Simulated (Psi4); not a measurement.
# SiH3Se (SMILES [SiH2][SeH]): U-r2SCAN-3c/def2-mTZVPP

Aim: the vertical ionisation energy of SiH3Se at U-r2SCAN-3c/def2-mTZVPP, from 2 runs. 

Program for the calculation: Psi4 1.11.

8 further runs of the same task are left out: 3 for a known fault of the program, 5 set aside as unsound or not needed.

**1. The structure to begin with**

SiH3Se has 5 atoms, charge 0, and is taken as a doublet. As SMILES, `[SiH2][SeH]`. The coordinates come from a PBE0-D4/def2-TZVP relaxation. This is one conformer, not always the lowest.

Bond lengths: Si1–Se2 2.272 Å, Si1–H3 1.492 Å, Si1–H4 1.489 Å, Se2–H5 1.469 Å. Angles: Si1–Se2–H5 93.1°, Se2–Si1–H3 111.1°, Se2–Si1–H4 104.9°, H3–Si1–H4 110.2°.

**2. The energy at U-r2SCAN-3c/def2-mTZVPP**

job.py

```python
import psi4

psi4.set_memory('1600 MB')
psi4.set_num_threads(1)
psi4.set_output_file('output.dat', False)

molecule = psi4.geometry("""
0 2
Si     0.060900    -0.791800     0.205800
Se     0.776600     1.182400    -0.661900
H     -1.304300    -0.656200     0.791600
H      0.034200    -1.731400    -0.948800
H      0.482600     1.923300     0.572000
units angstrom
""")

psi4.set_options(dict(reference='uks', scf_type='direct'))

energy_value = psi4.energy("r2scan-3c")
print(f'r2scan-3c energy: {energy_value:.10f} Eh')
```

The run is started by

```
$ python job.py
```

output.dat:

```text
[...]
  Running in c1 symmetry.
[...]
  Nuclear repulsion =  147.937373273399146
[...]
  Multiplicity = 2
[...]
  Nalpha       = 26
  Nbeta        = 25
[...]
    Number of basis functions: 78
[...]
   @DF-UKS iter   1: -2691.96024680282926   -1.77952e+00   2.74409e-02 DIIS/ADIIS
[...]
   @UKS iter  12: -2692.78310008343487   -5.13273e-09   3.98569e-07 DIIS
[...]
   @S^2 Observed:                7.540592137E-01
[...]
    Orbital Energies [Eh]
    ---------------------
    Alpha Occupied:
       1A   -453.275263     2A    -65.870614     3A    -57.881515
       4A    -51.901550     5A    -51.900736     6A    -51.899096
       7A     -7.761746     8A     -5.684094     9A     -5.680559
      10A     -5.673643    11A     -5.229758    12A     -3.574989
      13A     -3.572102    14A     -3.569904    15A     -2.022564
      16A     -2.021668    17A     -2.016279    18A     -2.013716
      19A     -2.012808    20A     -0.684366    21A     -0.496201
      22A     -0.383514    23A     -0.332886    24A     -0.312687
      25A     -0.258703    26A     -0.191402
    Alpha Virtual:
[...]
  @UKS Final Energy: -2692.78310008343487
   => Energetics <=
    Nuclear Repulsion Energy =            147.9373732733991460
    One-Electron Energy =               -4041.5418574543755312
    Two-Electron Energy =                1309.9445906092059886
    DFT Exchange-Correlation Energy =    -109.1249787001826093
    Empirical Dispersion Energy =           0.0017721885178033
    VV10 Nonlocal Energy =                  0.0000000000000000
    Total Energy =                      -2692.7831000834348743
[...]
 Multipole Moments:
 ------------------------------------------------------------------------------------
     Multipole            Electronic (a.u.)      Nuclear  (a.u.)        Total (a.u.)
 ------------------------------------------------------------------------------------
 L = 1.  Multiply by 2.5417464519 to convert [e a0] to [Debye]
 Dipole X            :          4.5510765           -4.6975780           -0.1465015
 Dipole Y            :          8.3039777           -8.3062350           -0.0022573
 Dipole Z            :         -4.0115683            4.2970596            0.2854913
 Magnitude           :                                                    0.3208941
[...]
```

On the terminal:

```text
r2scan-3c energy: -2692.7831000834 Eh
```

It took 13 s on 1 thread of Intel Xeon 6975P-C (Granite Rapids), shared host; peak memory 0.73 GiB.

**3. The singlet cation, same level**

job.json

```json
{
 "schema_name": "qcschema_input",
 "schema_version": 1,
 "molecule": {
  "schema_name": "qcschema_molecule",
  "schema_version": 2,
  "symbols": ["Si", "Se", "H", "H", "H"],
  "geometry": [0.11508432, -1.49628515, 0.38890564, 1.46756131, 2.23441217, -1.25080972, -2.46476978, -1.24003828, 1.4959072, 0.06462863, -3.27187181, -1.79297215, 0.91198183, 3.63451026, 1.08092334],
  "molecular_charge": 1,
  "molecular_multiplicity": 1
 },
 "driver": "energy",
 "model": {
  "method": "r2scan-3c",
  "basis": "(auto)"
 },
 "keywords": {
  "reference": "uks",
  "scf_type": "direct"
 }
}
```

The run is started by

```
$ psi4 --qcschema job.json -n 1 --memory 1600MB
```

stdout:

```text
[...]
  Running in c1 symmetry.
[...]
  Nuclear repulsion =  147.937373213038853
[...]
  Multiplicity = 1
[...]
  Nalpha       = 25
  Nbeta        = 25
[...]
    Number of basis functions: 78
[...]
   @DF-UKS iter   1: -2691.67738584160497   -1.49673e+00   2.72039e-02 ADIIS/DIIS
[...]
   @UKS iter  13: -2692.48343033337960   -7.41829e-09   2.03611e-07 DIIS
[...]
   @S^2 Observed:               -1.065814104E-13
[...]
    Orbital Energies [Eh]
    ---------------------
    Alpha Occupied:
       1A   -453.527137     2A    -66.145257     3A    -58.132332
       4A    -52.152187     5A    -52.151545     6A    -52.150095
       7A     -8.011549     8A     -5.932469     9A     -5.930469
      10A     -5.924553    11A     -5.501115    12A     -3.847933
      13A     -3.841743    14A     -3.839107    15A     -2.270689
      16A     -2.270072    17A     -2.265763    18A     -2.264169
      19A     -2.263156    20A     -0.918332    21A     -0.725521
      22A     -0.607077    23A     -0.557966    24A     -0.541617
      25A     -0.481168
    Alpha Virtual:
[...]
  @UKS Final Energy: -2692.48343033337960
   => Energetics <=
    Nuclear Repulsion Energy =            147.9373732130388532
    One-Electron Energy =               -4028.8085176571448756
    Two-Electron Energy =                1297.2008331186048053
    DFT Exchange-Correlation Energy =    -108.8149618221919326
    Empirical Dispersion Energy =           0.0018428143136856
    VV10 Nonlocal Energy =                  0.0000000000000000
    Total Energy =                      -2692.4834303333796015
[...]
 Multipole Moments:
 ------------------------------------------------------------------------------------
     Multipole            Electronic (a.u.)      Nuclear  (a.u.)        Total (a.u.)
 ------------------------------------------------------------------------------------
 L = 1.  Multiply by 2.5417464519 to convert [e a0] to [Debye]
 Dipole X            :          4.1152452           -4.6975780           -0.5823328
 Dipole Y            :          7.0053931           -8.3062350           -1.3008418
 Dipole Z            :         -3.2361263            4.2970596            1.0609332
 Magnitude           :                                                    1.7767612
[...]
```

The result, in JSON:

```text
{
 "driver": "energy",
 "model": {
  "method": "r2scan-3c",
  "basis": "(auto)"
 },
 "success": true,
 "return_result": -2692.4834303333796,
 "properties": {
  "calcinfo_nbasis": 78,
  "calcinfo_nmo": 78,
  "calcinfo_nalpha": 25,
  "calcinfo_nbeta": 25,
  "calcinfo_natom": 5,
  "nuclear_repulsion_energy": 147.93737321303885,
  "return_energy": -2692.4834303333796,
  "scf_one_electron_energy": -4028.808517657145,
  "scf_two_electron_energy": 1297.2008331186048,
  "scf_xc_energy": -108.81496182219193,
  "scf_dispersion_correction_energy": 0.0018428143136856184,
  "scf_dipole_moment": [-0.5823327736179023, -1.3008418499252414, 1.0609332423910365],
  "scf_total_energy": -2692.4834303333796,
  "scf_iterations": 13
 }
}
```

Run time: 12 s. Hardware: 1 thread of Intel Xeon 6975P-C (Granite Rapids), shared host; peak memory 0.73 GiB.

**4. Outcome**

Level: U-r2SCAN-3c/def2-mTZVPP.

```
                                          quantity           value
                      doublet SiH3Se: total energy  -2692.78310 Eh
                     doublet SiH3Se: dipole moment          0.82 D
doublet SiH3Se: HOMO energy (highest over α and β)        -5.21 eV
 doublet SiH3Se: LUMO energy (lowest over α and β)        -3.08 eV
                              doublet SiH3Se: ⟨S²⟩           0.754
                      singlet cation: total energy  -2692.48343 Eh
                       singlet cation: HOMO energy       -13.09 eV
                       singlet cation: LUMO energy       -10.86 eV
                     singlet cation: HOMO–LUMO gap         2.23 eV
vertical ionisation energy (to the singlet cation)        8.154 eV
```

The vertical ionisation energy comes to 8.15 eV (188 kcal/mol). Only the singlet of the ionised species was computed; a triplet could lie lower.
